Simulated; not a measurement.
# MoIr3: from a guess to a relaxed structure

The task: take a trial cell of MoIr3 to zero force and stress.

Method: DFT PBE, scalar-relativistic, plane waves, PAW.

## Step 1: The structure to begin with

It takes space group P-6m2 (No. 187, hexagonal). Conventional cell: a = 4.373 Å, b = 4.373 Å, c = 4.060 Å, α = 90.00°, β = 90.00°, γ = 120.00°. Around Mo (site symmetry -6m2) lie 9 Ir at 2.52 to 2.73 Å. Ir (site symmetry -6m2) has 3 Mo at 2.52 Å and 6 Ir at 2.73 Å as nearest neighbours. Around Ir (site symmetry 3m) lie 2 Ir at 1.97 to 2.09 Å.

Coordinates:

```
Mo Ir
1.0
     4.37328    0.00000    0.00000
    -2.18664    3.78737    0.00000
     0.00000    0.00000    4.05978
Mo Ir
1 3
Direct
  0.66667 0.33333 0.50000
  0.33333 0.66667 0.50000
  0.00000 0.00000 0.24258
  0.00000 0.00000 0.75742
```

The cell is invented: random cell by space group and Wyckoff sites (P-6m2, No. 187). Its size is a rough estimate.

## Step 2: A first look at the guess

input.yaml reads:

```yaml
crystal:
  lattice:
    - [4.37328309, 0.0, 0.0]
    - [-2.18664154, 3.78737425, 0.0]
    - [0.0, 0.0, 4.05978342]
  atoms:
    - { symbol: Mo, position: [0.66666667, 0.33333333, 0.5] }
    - { symbol: Ir, position: [0.33333333, 0.66666667, 0.5] }
    - { symbol: Ir, position: [0.0, 0.0, 0.24258024] }
    - { symbol: Ir, position: [0.0, 0.0, 0.75741976] }
basis:
  ecutwfc: 420
kpoints:
  mp_grid: { grid: [6, 6, 4] }
hamiltonian:
  xc: pbe
scf:
  occupations: { method: gaussian, width: 0.1 }
  lower_state_search: "off"
output:
  forces: true
  stress: true
  eigenvalues: true
```

On the command line:

```sh
dft run input.yaml --threads 1 --pin off --max-ram 2560MiB --backend cpu --events-out ev --progress --plain --runs-dir out
```

What it wrote (excerpt; [...] marks lines left out):

```text
Warning: RAYON_NUM_THREADS=1 ignored (pool sized by the plan → 1); use --threads N
[...]
Pseudopotentials: kind: paw
Pseudopotential: Mo, paw, valence charge 14, recommended cutoff 420 eV (normal), Mo.paw
Pseudopotential: Ir, paw, valence charge 17, recommended cutoff 420 eV (normal), Ir.paw
Functional definition: PBE
[...]
Crystal: 4 atoms, lattice volume = 67.243 Å³
Basis set: ecut = 420 eV, 1315 PW (Γ), exchange–correlation on 60×60×60 points (8 copies of the dense FFT grid, shifted against one another)
Bands: 39, of which v1, the nominal top of the filled ones, is band 33 counted from 1 (32 counted from 0)
Symmetry: 12 space group operations
Space group: P-6m2 (ITA 187), of the structure as read, at distance tolerance 4.1e-5 Å
[...]
SCF converged after 8 iterations
Free energy (F): -40754.382610 eV
[...]
E sigma→0 (E₀):  -40754.372872 eV
Entropy (-TS):   -0.019476 eV (-4.869 meV/atom)
Fermi energy:    20.501527 eV
[...]
--- Forces (eV/Å), atoms counted from 1 ---
  atom   1  Mo     0.00000000     0.00000000     0.00000000
  atom   2  Ir    -0.00000000    -0.00000000     0.00000000
  atom   3  Ir    -0.00000000    -0.00000000     2.19300152
  atom   4  Ir     0.00000000    -0.00000000    -2.19300152
[...]
--- Stress (GPa, compression-positive) ---
       12.114927       0.000000       0.000000
        0.000000      12.114927       0.000000
        0.000000       0.000000     159.726182
  P = ⅓ Tr σ = 61.3187 GPa (613.187 kbar)
--- Band table (eV; the first three rows and the last of 21) ---
[...]
```

Run time: 4.3 s. Hardware: 1 thread of Intel Xeon Platinum 8259CL at 2.50GHz (Skylake/Cascade Lake), shared host; peak memory 0.38 GiB.

The probe gives pressure 61.3 GPa, largest force 2.19 eV/Å, gap on this mesh none (metal). A cheap, loose relaxation comes first.

## Step 3: Rough relaxation on the coarse mesh

Changes to input.yaml since step 2:

```diff
@@ -23 +23,6 @@
   eigenvalues: true
+relax:
+  adjacent_minimum: "off"
+  f_tol: 0.04
+  max_steps: 70
+  cell: { stress_tol: 0.4 }
```

On the command line:

```sh
dft run input.yaml --threads 1 --pin off --max-ram 2560MiB --backend cpu --events-out ev --progress --plain --runs-dir out
```

What it wrote:

```text
Warning: RAYON_NUM_THREADS=1 ignored (pool sized by the plan → 1); use --threads N
Engine: dft, x86_64-unknown-linux-gnu
[... 4 set-up lines as earlier in the session ...]
  parameter kappa = 0.804
  parameter beta = 0.06672455060314922
  exchange = pbe_x(kappa = kappa, mu = beta*pi^2/3)
  correlation = pbe_c(beta = beta)
Crystal: 4 atoms, lattice volume = 67.243 Å³
Basis set: ecut = 420 eV, 1315 PW (Γ), exchange–correlation on 60×60×60 points (8 copies of the dense FFT grid, shifted against one another)
Bands: 39, of which v1, the nominal top of the filled ones, is band 33 counted from 1 (32 counted from 0)
[... 2 set-up lines as earlier in the session ...]
k-points: 21 of 144 (time reversal used)
Non-local potential: Mo, projectors of the file, l = 0: 3, l = 1: 2, l = 2: 2, l = 3: 1
Non-local potential: Ir, projectors of the file, l = 0: 3, l = 1: 2, l = 2: 2, l = 3: 1
PAW form: soft (Blöchl's): semilocal exchange-correlation on the pseudo side does not see the compensation charge
PAW one-centre angular grid: Mo, 590 points (default); XC on 64 Gauss nodes
PAW one-centre angular grid: Ir, 590 points (default); XC on 64 Gauss nodes
Initial density: superposition of atomic densities (neutral atoms: chi_scale 0, normalization atom), corrected by the library's trained network
Initial wavefunctions: pseudopotential atomic-orbital guess
Functional: x = pbe(κ = 0.804, μ = 0.2195149727645171), c = pbe(β = 0.06672455060314922)
SCF iter   1: F=—  HF=-40754.452018 eV  |F-HF|=—  |Δ(HF+E_count)|=         —  Δρ=2.11e-2  dr2=5.01e-1  ethr=1.77e-3  ⟨swp⟩=5.9  Hψ=3035  notcnv=0
preconditioner: auto → Kerker (q_TF=auto, 2.713 Å⁻¹)  [metal: Δε(μ)=0.039 eV  Ē_g=6.354 eV  σ=0.100 eV  W_gap=0.22  n_scr=20 (ndim 8)  ℏωp=26.0 eV  f_vac=0.002  D(μ)=3.36/eV (n_scr^D=26)]
SCF iter   2: F=—  HF=-40754.399163 eV  |F-HF|=—  |Δ(HF+E_count)|=   5.29e-2  Δρ=1.03e-2  dr2=1.30e-1  ethr=7.70e-4  ⟨swp⟩=1.0  Hψ=989  notcnv=0  defer=1
SCF iter   3: F=—  HF=-40754.382972 eV  |F-HF|=—  |Δ(HF+E_count)|=   1.62e-2  Δρ=1.82e-3  dr2=3.15e-3  ethr=2.01e-4  ⟨swp⟩=2.0  Hψ=935  notcnv=0  defer=1
SCF iter   4: F=—  HF=-40754.382638 eV  |F-HF|=—  |Δ(HF+E_count)|=   3.34e-4  Δρ=5.15e-4  dr2=2.70e-4  ethr=4.84e-6  ⟨swp⟩=2.0  Hψ=1111  notcnv=0  defer=1
SCF iter   5: F=—  HF=-40754.382636 eV  |F-HF|=—  |Δ(HF+E_count)|=   1.76e-6  Δρ=1.53e-4  dr2=2.59e-5  ethr=4.16e-7  ⟨swp⟩=2.0  Hψ=984  notcnv=0  defer=1
SCF iter   6: F=—  HF=-40754.382610 eV  |F-HF|=—  |Δ(HF+E_count)|=   2.58e-5  Δρ=5.45e-5  dr2=4.28e-6  ethr=3.99e-8  ⟨swp⟩=2.0  Hψ=970  notcnv=0  defer=4
SCF iter   7: F=—  HF=-40754.382610 eV  |F-HF|=—  |Δ(HF+E_count)|=   2.77e-8  Δρ=1.28e-5  dr2=1.33e-7  ethr=6.58e-9  ⟨swp⟩=2.0  Hψ=978  notcnv=0  defer=4
SCF iter   8: F=-40754.382610 eV  HF=-40754.382610 eV  |F-HF|=1.35e-9  |Δ(HF+E_count)|=   1.73e-8  Δρ=2.95e-6  dr2=5.50e-9  ethr=1.54e-10  ⟨swp⟩=9.3  Hψ=3006  notcnv=0
SCF 1 converged in 8 iterations: F = -40754.382610 eV  dr2 = 5.50e-9
relax step   1: F+E_penalty+E_count = -40754.38261039 eV  Δ(F+E_penalty+E_count) = +0.000e0 eV  max|allowed force component| = 2.193e0 eV/Å  Δτ_max = 0.0000 Å  P = +61.319 GPa  Ω = 67.243 Å³  (8 SCF iters, dr2 threshold 1.00e-7 eV, accepted)
Crystal: 4 atoms, lattice volume = 71.038 Å³
Basis set: ecut = 420 eV, 1401 PW (Γ), exchange–correlation on 60×60×60 points (8 copies of the dense FFT grid, shifted against one another)
Initial density: handed on by an earlier stage of this run
Initial wavefunctions: those handed on with the density
iter 1 solved again at ethr=6.79e-5 eV; its pass at ethr=3.10e-3 eV (dr2=4.41e-2 eV) is discarded
SCF iter   1: F=—  HF=-40756.911297 eV  |F-HF|=—  |Δ(HF+E_count)|=         —  Δρ=7.65e-3  dr2=4.47e-2  ethr=6.79e-5  ⟨swp⟩=1.8  Hψ=3968  notcnv=0
preconditioner: auto → Kerker (q_TF=auto, 2.688 Å⁻¹)  [metal: Δε(μ)=0.068 eV  Ē_g=5.841 eV  σ=0.100 eV  W_gap=0.37  n_scr=20 (ndim 8)  ℏωp=25.3 eV  f_vac=0.009  D(μ)=3.88/eV (n_scr^D=28)]
SCF iter   2: F=—  HF=-40756.908726 eV  |F-HF|=—  |Δ(HF+E_count)|=   2.57e-3  Δρ=4.22e-3  dr2=1.35e-2  ethr=6.79e-5  ⟨swp⟩=1.0  Hψ=819  notcnv=0
SCF iter   3: F=—  HF=-40756.907219 eV  |F-HF|=—  |Δ(HF+E_count)|=   1.51e-3  Δρ=6.22e-4  dr2=4.02e-4  ethr=2.07e-5  ⟨swp⟩=2.5  Hψ=1276  notcnv=0
SCF iter   4: F=—  HF=-40756.907168 eV  |F-HF|=—  |Δ(HF+E_count)|=   5.08e-5  Δρ=1.34e-4  dr2=2.87e-5  ethr=6.19e-7  ⟨swp⟩=2.1  Hψ=1129  notcnv=0
SCF iter   5: F=—  HF=-40756.907194 eV  |F-HF|=—  |Δ(HF+E_count)|=   2.58e-5  Δρ=5.36e-5  dr2=4.70e-6  ethr=4.41e-8  ⟨swp⟩=2.2  Hψ=1115  notcnv=0
SCF iter   6: F=-40756.907194 eV  HF=-40756.907194 eV  |F-HF|=7.11e-8  |Δ(HF+E_count)|=   1.30e-7  Δρ=1.54e-5  dr2=2.90e-7  ethr=6.15e-10  ⟨swp⟩=4.5  Hψ=3463  notcnv=0
SCF 2 converged in 6 iterations: F = -40756.907194 eV  dr2 = 2.90e-7
relax step   2: F+E_penalty+E_count = -40756.90719418 eV  Δ(F+E_penalty+E_count) = -2.525e0 eV  max|allowed force component| = 2.156e0 eV/Å  Δτ_max = 0.0135 Å  P = +32.299 GPa  Ω = 71.038 Å³  energy of the carried Pulay correction = -1.973e-3 eV  (6 SCF iters, dr2 threshold 4.00e-7 eV, accepted)
Crystal: 4 atoms, lattice volume = 73.851 Å³
Basis set: ecut = 420 eV, 1509 PW (Γ), exchange–correlation on 60×60×60 points (8 copies of the dense FFT grid, shifted against one another)
iter 1 solved again at ethr=5.00e-5 eV; its pass at ethr=3.10e-3 eV (dr2=3.25e-2 eV) is discarded
SCF iter   1: F=—  HF=-40758.353361 eV  |F-HF|=—  |Δ(HF+E_count)|=         —  Δρ=7.02e-3  dr2=3.23e-2  ethr=5.00e-5  ⟨swp⟩=1.7  Hψ=4065  notcnv=0
preconditioner: auto → LDOS  [metal: Δε(μ)=0.068 eV  Ē_g=5.530 eV  σ=0.100 eV  W_gap=0.37  n_scr=20 (ndim 8)  ℏωp=24.8 eV  f_vac=0.027  D(μ)=4.60/eV (n_scr^D=58)  β→1.0]
SCF iter   2: F=—  HF=-40758.351532 eV  |F-HF|=—  |Δ(HF+E_count)|=   1.83e-3  Δρ=2.34e-3  dr2=4.77e-3  ethr=4.97e-5  ⟨swp⟩=2.1  Hψ=1173  notcnv=0
SCF iter   3: F=—  HF=-40758.351111 eV  |F-HF|=—  |Δ(HF+E_count)|=   4.21e-4  Δρ=1.44e-3  dr2=2.39e-3  ethr=7.33e-6  ⟨swp⟩=2.0  Hψ=1404  notcnv=0
SCF iter   4: F=—  HF=-40758.350680 eV  |F-HF|=—  |Δ(HF+E_count)|=   4.31e-4  Δρ=5.43e-4  dr2=3.81e-4  ethr=3.68e-6  ⟨swp⟩=2.0  Hψ=1266  notcnv=0
SCF iter   5: F=—  HF=-40758.350635 eV  |F-HF|=—  |Δ(HF+E_count)|=   4.45e-5  Δρ=1.65e-4  dr2=1.29e-5  ethr=5.86e-7  ⟨swp⟩=2.0  Hψ=1144  notcnv=0
SCF iter   6: F=—  HF=-40758.350634 eV  |F-HF|=—  |Δ(HF+E_count)|=   1.24e-6  Δρ=4.20e-5  dr2=1.83e-6  ethr=1.99e-8  ⟨swp⟩=2.0  Hψ=1211  notcnv=0
SCF iter   7: F=-40758.350634 eV  HF=-40758.350634 eV  |F-HF|=8.83e-8  |Δ(HF+E_count)|=   9.04e-9  Δρ=1.40e-5  dr2=1.51e-7  ethr=6.15e-10  ⟨swp⟩=5.3  Hψ=3037  notcnv=0
SCF 3 converged in 7 iterations: F = -40758.350634 eV  dr2 = 1.51e-7
relax step   3: F+E_penalty+E_count = -40758.35063369 eV  Δ(F+E_penalty+E_count) = -1.443e0 eV  max|allowed force component| = 1.330e0 eV/Å  Δτ_max = 0.0074 Å  P = +15.514 GPa  Ω = 73.851 Å³  energy of the carried Pulay correction = -3.366e-3 eV  (7 SCF iters, dr2 threshold 4.00e-7 eV, accepted)
[... from here on, the SCF cycles and remarks between the steps are left out ...]
relax step   4: F+E_penalty+E_count = -40759.10285986 eV  Δ(F+E_penalty+E_count) = -7.522e-1 eV  max|allowed force component| = 7.927e-1 eV/Å  Δτ_max = 0.0100 Å  P = +7.435 GPa  Ω = 75.415 Å³  energy of the carried Pulay correction = -4.118e-3 eV  (6 SCF iters, dr2 threshold 4.00e-7 eV, accepted)
relax step   5: F+E_penalty+E_count = -40759.38676328 eV  Δ(F+E_penalty+E_count) = -2.839e-1 eV  max|allowed force component| = 5.106e-1 eV/Å  Δτ_max = 0.0133 Å  P = +0.836 GPa  Ω = 77.172 Å³  energy of the carried Pulay correction = -4.942e-3 eV  (7 SCF iters, dr2 threshold 4.00e-7 eV, accepted)
relax step   6: F+E_penalty+E_count = -40759.39782909 eV  Δ(F+E_penalty+E_count) = -1.107e-2 eV  max|allowed force component| = 5.272e-1 eV/Å  Δτ_max = 0.0215 Å  P = +0.376 GPa  Ω = 77.205 Å³  energy of the carried Pulay correction = -4.958e-3 eV  (6 SCF iters, dr2 threshold 4.00e-7 eV, accepted)
relax step   7: F+E_penalty+E_count = -40759.40411537 eV  Δ(F+E_penalty+E_count) = -6.286e-3 eV  max|allowed force component| = 8.189e-2 eV/Å  Δτ_max = 0.0110 Å  P = -0.233 GPa  Ω = 77.437 Å³  energy of the carried Pulay correction = -5.065e-3 eV  (6 SCF iters, dr2 threshold 4.00e-7 eV, accepted)
relax step   8: F+E_penalty+E_count = -40759.40440516 eV  Δ(F+E_penalty+E_count) = -2.898e-4 eV  max|allowed force component| = 3.763e-3 eV/Å  Δτ_max = 0.0017 Å  P = -0.021 GPa  Ω = 77.361 Å³  energy of the carried Pulay correction = -5.030e-3 eV  (5 SCF iters, dr2 threshold 4.00e-7 eV, accepted)
relax step   9: F+E_penalty+E_count = -40759.50229305 eV  Δ(F+E_penalty+E_count) = -9.789e-2 eV  max|allowed force component| = 8.341e-3 eV/Å  Δτ_max = 0.0000 Å  P = +2.055 GPa  Ω = 77.361 Å³  stress off target by 5.61e0 GPa  SCF on the basis re-selected at this cell (its energy is not comparable with the rows above)  (7 SCF iters)
relax step  10: F+E_penalty+E_count = -40759.52548186 eV  Δ(F+E_penalty+E_count) = -2.319e-2 eV  max|allowed force component| = 7.010e-3 eV/Å  Δτ_max = 0.0050 Å  P = +0.278 GPa  Ω = 78.108 Å³  energy of the carried Pulay correction = -3.235e-4 eV  (6 SCF iters, dr2 threshold 4.00e-7 eV, accepted)
relax step  11: F+E_penalty+E_count = -40759.52620221 eV  Δ(F+E_penalty+E_count) = -7.203e-4 eV  max|allowed force component| = 4.001e-3 eV/Å  Δτ_max = 0.0013 Å  P = -0.036 GPa  Ω = 78.261 Å³  energy of the carried Pulay correction = -3.966e-4 eV  (5 SCF iters, dr2 threshold 4.00e-7 eV, accepted)
iter 1 solved again at ethr=9.39e-8 eV; its pass at ethr=3.10e-3 eV (dr2=6.11e-5 eV) is discarded
SCF iter   1: F=—  HF=-40759.526374 eV  |F-HF|=—  |Δ(HF+E_count)|=         —  Δρ=1.47e-4  dr2=1.07e-6  ethr=9.39e-8  ⟨swp⟩=4.0  Hψ=5557  notcnv=0
preconditioner: auto → LDOS  [metal: Δε(μ)=0.036 eV  Ē_g=5.136 eV  σ=0.100 eV  W_gap=0.20  n_scr=22 (ndim 8)  ℏωp=24.1 eV  f_vac=0.058  D(μ)=3.91/eV (n_scr^D=28)  β→1.0]
SCF iter   2: F=—  HF=-40759.526539 eV  |F-HF|=—  |Δ(HF+E_count)|=   1.65e-4  Δρ=1.54e-5  dr2=2.21e-7  ethr=1.65e-9  ⟨swp⟩=2.0  Hψ=1453  notcnv=0
SCF iter   3: F=—  HF=-40759.526539 eV  |F-HF|=—  |Δ(HF+E_count)|=   4.70e-8  Δρ=6.68e-6  dr2=3.76e-8  ethr=3.41e-10  ⟨swp⟩=2.0  Hψ=1177  notcnv=0
SCF iter   4: F=—  HF=-40759.526539 eV  |F-HF|=—  |Δ(HF+E_count)|=   6.00e-9  Δρ=2.22e-6  dr2=3.70e-9  ethr=5.79e-11  ⟨swp⟩=2.0  Hψ=1154  notcnv=0
SCF iter   5: F=-40759.526539 eV  HF=-40759.526539 eV  |F-HF|=1.67e-9  |Δ(HF+E_count)|=  1.16e-10  Δρ=1.12e-6  dr2=1.03e-9  ethr=3.94e-12  ⟨swp⟩=5.2  Hψ=2864  notcnv=0
SCF 12 converged in 5 iterations: F = -40759.526539 eV  dr2 = 1.03e-9
relax step  12: F+E_penalty+E_count = -40759.52653868 eV  Δ(F+E_penalty+E_count) = -3.365e-4 eV  max|allowed force component| = 4.057e-3 eV/Å  Δτ_max = 0.0000 Å  P = -0.050 GPa  Ω = 78.261 Å³  stress off target by 1.78e-1 GPa  SCF on the basis re-selected at this cell (its energy is not comparable with the rows above)  (5 SCF iters)
basis re-selected at this cell: Δ(F+E_penalty+E_count) = -3.365e-4 eV, ΔP = -0.014 GPa vs the last step (what re-selecting the basis moved, of the pressure what is left beyond the Pulay correction that the steps carried, after the strain that the cell walked since its last selection, with what the two solves' SCF thresholds leave and, on support functions, any second-order correction that the steps lacked; it is no measure of the basis error at this ecutwfc). This SCF's stress stands 1.78e-1 GPa from its target on what of the cell is left free (relax.cell.stress_tol is 4.00e-1 GPa) and its largest allowed force component is 4.06e-3 eV/Å (relax.f_tol is 4.00e-2 eV/Å): within both
SCF converged after 5 iterations
Free energy (F): -40759.526539 eV
Harris-Foulkes:  -40759.526539 eV  (|F-HF|=1.67e-9)
Internal energy: -40759.506959 eV  (E = F + TS)
E sigma→0 (E₀):  -40759.516749 eV
Entropy (-TS):   -0.019580 eV (-4.895 meV/atom)
Fermi energy:    16.773413 eV
--- Per-component energies (eV) ---
  E_band       = -799.057714
  E_kinetic    = 2303.199292
  E_local      = -6734.969047  (includes V_loc(G=0)·N_el)
  E_nonlocal   = 363.684974
  E_hartree    = 2616.321635
  E_xc         = -982.747221
  E_vxc        = -1122.863072  (∫ρ·V_xc dr)
  E_paw        = -30872.152066  (= ΣΔE_a)
  E_vpaw       = -840.752903  (= ΣTr[D̂ρ^β])
  E_aug_tail   = 0.000223  (compensation charges beyond the density's cutoff)
  E_ewald      = -7452.844749
  E_smearing   = -0.019580  (= −TS)
  E_closure    = 0.000000  (closes the sum)
  Σ components = -40759.526539   (vs F -40759.526539, Δ=0.00e0)
--- Forces (eV/Å), atoms counted from 1 ---
  atom   1  Mo    -0.00000000    -0.00000000     0.00000000
  atom   2  Ir     0.00000000     0.00000000    -0.00000000
  atom   3  Ir     0.00000000     0.00000000     0.00405713
  atom   4  Ir     0.00000000     0.00000000    -0.00405713
  max |Σ_I F_I| component: 1.85e-16 eV/Å
--- Stress (GPa, compression-positive) ---
        0.014067      -0.000000      -0.000000
       -0.000000       0.014067      -0.000000
       -0.000000      -0.000000      -0.177792
  P = ⅓ Tr σ = -0.0499 GPa (-0.499 kbar)
--- Band table (eV; the first three rows and the last of 21) ---
  k-point 0: bands = ["-75.6759", "-75.6093", "-75.5234", "-44.5831", "-33.2620", "-32.7032", "-32.7032", "-32.4441", "-32.3407", "-32.3407", "-32.2514", "-32.2514", "-32.1520", "-18.6924", "-18.6924", "-18.6557", "8.0536", "10.9698", "10.9698", "10.9956", "12.0645", "12.0645", "13.0643", "13.6162", "13.6162", "14.0787", "14.5916", "14.5916", "15.4346", "15.4346", "16.2223", "16.2223", "16.7302", "17.3551", "17.3551", "18.4974", "18.4974", "20.0818", "21.9764"]
  k-point 1: bands = ["-75.6748", "-75.6046", "-75.5293", "-44.5831", "-33.1603", "-32.6999", "-32.6999", "-32.4436", "-32.3434", "-32.3434", "-32.2651", "-32.2522", "-32.2522", "-18.6923", "-18.6923", "-18.6561", "8.4971", "11.2710", "11.2710", "11.5169", "11.9158", "11.9158", "12.8153", "13.6919", "13.8610", "13.8610", "14.2484", "14.2484", "14.9945", "14.9945", "16.2903", "16.2903", "16.7092", "17.5751", "17.5751", "18.1209", "18.4327", "18.4327", "23.5405"]
  k-point 2: bands = ["-75.6737", "-75.5988", "-75.5362", "-44.5831", "-33.0236", "-32.6965", "-32.6965", "-32.4301", "-32.4262", "-32.3462", "-32.3462", "-32.2530", "-32.2530", "-18.6922", "-18.6922", "-18.6565", "9.0300", "11.7219", "11.7219", "11.7930", "11.7930", "12.2903", "12.7153", "13.1313", "13.5341", "13.5341", "14.0886", "14.0886", "14.9780", "14.9780", "15.7481", "16.2198", "16.2198", "17.4311", "17.6847", "17.6847", "18.4093", "18.4093", "24.7664"]
  k-point 20: bands = ["-75.6718", "-75.5988", "-75.5380", "-44.5898", "-33.0190", "-32.7212", "-32.6905", "-32.5037", "-32.3825", "-32.3486", "-32.2816", "-32.2769", "-32.2321", "-18.7247", "-18.6692", "-18.6559", "10.3337", "11.3649", "11.4034", "11.9790", "12.9343", "13.0274", "13.2043", "13.3239", "13.4341", "13.8836", "14.2481", "14.3784", "14.4815", "14.5776", "14.8842", "15.3503", "15.6477", "17.2673", "17.3692", "17.7169", "18.7495", "19.9583", "20.0296"]
--- Relaxed structure (10 steps of the walk, 10 accepted, 2 SCFs on fresh bases) ---
  F+E_penalty+E_count = -40759.52653868 eV   max|allowed force component| = 4.057e-3 eV/Å   (the final SCF, on the basis selected at the relaxed cell)
  cell:  # Å, volume = 78.2613 Å³
    - [4.249700368963776, -2.8051757737300978e-9, 0.0]
    - [-2.1248501820525343, 3.68034847939732, 0.0]
    - [0.0, 0.0, 5.0037976969383715]
  atoms:
    - { symbol: Mo, position: [0.6666666666666666, 0.3333333333333333, 0.5] }
    - { symbol: Ir, position: [0.33333333333333326, 0.6666666666666666, 0.5] }
    - { symbol: Ir, position: [-7.874552819121494e-36, -1.4831636108799785e-35, 0.23378774062545954] }
    - { symbol: Ir, position: [2.4356068980887454e-36, 2.1188051593989723e-36, 0.7662122593745404] }
```

Wall time 58 s (1 thread of Intel Xeon Platinum 8259CL at 2.50GHz (Skylake/Cascade Lake), shared host); peak memory 0.42 GiB.

Step by step:

| step | E - E(step 1) (eV/cell) | largest force component (eV/Å) | pressure (GPa) | volume (Å³) |
| --- | --- | --- | --- | --- |
| 1 | 0.0000 | 2.1930 | 61.32 | 67.24 |
| 2 | -2.5246 | 2.1564 | 32.30 | 71.04 |
| 3 | -3.9680 | 1.3299 | 15.51 | 73.85 |
| 4 | -4.7202 | 0.7927 | 7.44 | 75.42 |
| 5 | -5.0042 | 0.5106 | 0.84 | 77.17 |
| 6 | -5.0152 | 0.5272 | 0.38 | 77.20 |
| 7 | -5.0215 | 0.0819 | -0.23 | 77.44 |
| 8 | -5.0218 | 0.0038 | -0.02 | 77.36 |
| 9 | -5.1197 | 0.0083 | 2.06 | 77.36 |
| 10 | -5.1429 | 0.0070 | 0.28 | 78.11 |
| 11 | -5.1436 | 0.0040 | -0.04 | 78.26 |
| 12 | -5.1439 | 0.0041 | -0.05 | 78.26 |

Step 1 is the start. Steps 9, 12 each repeat the geometry before them on a plane-wave basis chosen anew, so the energy can jump there without any move.

|  | before | after | change |
| --- | --- | --- | --- |
| a (Å) | 4.373 | 4.250 | -2.8 % |
| b (Å) | 4.373 | 4.250 | -2.8 % |
| c (Å) | 4.060 | 5.004 | +23.3 % |
| volume (Å³/atom) | 16.81 | 19.57 | +16.4 % |
| shortest distance (Å) | 1.970 | 2.340 | +18.8 % |
| space group (0.01 Å) | P-6m2 | P-6m2 | same |

The run keeps the 12 symmetry operations of the start, so it could not have lowered the symmetry.

(Continued in part 2 of 2.)
